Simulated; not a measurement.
# TlPt3: the cost of one run

Computed with an electronic-structure code (DFT PBE, scalar-relativistic, plane waves, PAW, unless a step's input says otherwise).

1 further run of the same task is left out (it didn't finish).

## Step 1: Starting point

The structure is cubic, space group Fm-3m (No. 225). Conventional cell: a = 6.989 Å, b = 6.989 Å, c = 6.989 Å, α = 90.00°, β = 90.00°, γ = 90.00°. Around Tl (site symmetry m-3m) lie 8 Pt at 3.03 Å. Pt (site symmetry m-3m) is surrounded by 8 Pt at 3.03 Å. Pt (site symmetry -43m) has 4 Tl at 3.03 Å and 4 Pt at 3.03 Å as nearest neighbours.

Coordinates:

```
CELL_PARAMETERS angstrom
0.00000 3.49467 3.49467
3.49467 0.00000 3.49467
3.49467 3.49467 0.00000
ATOMIC_POSITIONS crystal
Tl 0.00000 0.00000 0.00000
Pt 0.50000 0.50000 0.50000
Pt 0.25000 0.25000 0.25000
Pt 0.75000 0.75000 0.75000
```

This is candidate A: BiF3 (D0_3) type (Fm-3m, No. 225).

(A quick probe on a coarse mesh, which set the mesh and smearing, is not shown.)

## Step 3: Coarse relaxation (candidate A)

input.yaml reads:

```yaml
crystal:
  lattice:
    - [0.0, 3.4946741347, 3.4946741347]
    - [3.4946741347, 0.0, 3.4946741347]
    - [3.4946741347, 3.4946741347, 0.0]
  atoms:
    - { symbol: Tl, position: [0.0, 0.0, 0.0] }
    - { symbol: Pt, position: [0.5, 0.5, 0.5] }
    - { symbol: Pt, position: [0.25, 0.25, 0.25] }
    - { symbol: Pt, position: [0.75, 0.75, 0.75] }
basis:
  ecutwfc: 420
kpoints:
  mp_grid: { grid: [4, 4, 4] }
hamiltonian:
  xc: pbe
scf:
  occupations: { method: gaussian, width: 0.1 }
  lower_state_search: "off"
output:
  forces: true
  stress: true
  eigenvalues: true
relax:
  adjacent_minimum: "off"
  f_tol: 0.04
  max_steps: 70
  cell: { stress_tol: 0.4 }
```

Started as:

```
$ dft run input.yaml --threads 1 --pin off --max-ram 2560MiB --backend cpu --events-out ev --progress --plain --runs-dir out
```

Q: Estimate wall time and peak memory on 1 thread of Intel Xeon 6975P-C (Granite Rapids), shared host.

About 4.8 s, with a peak of 0.38 GiB.
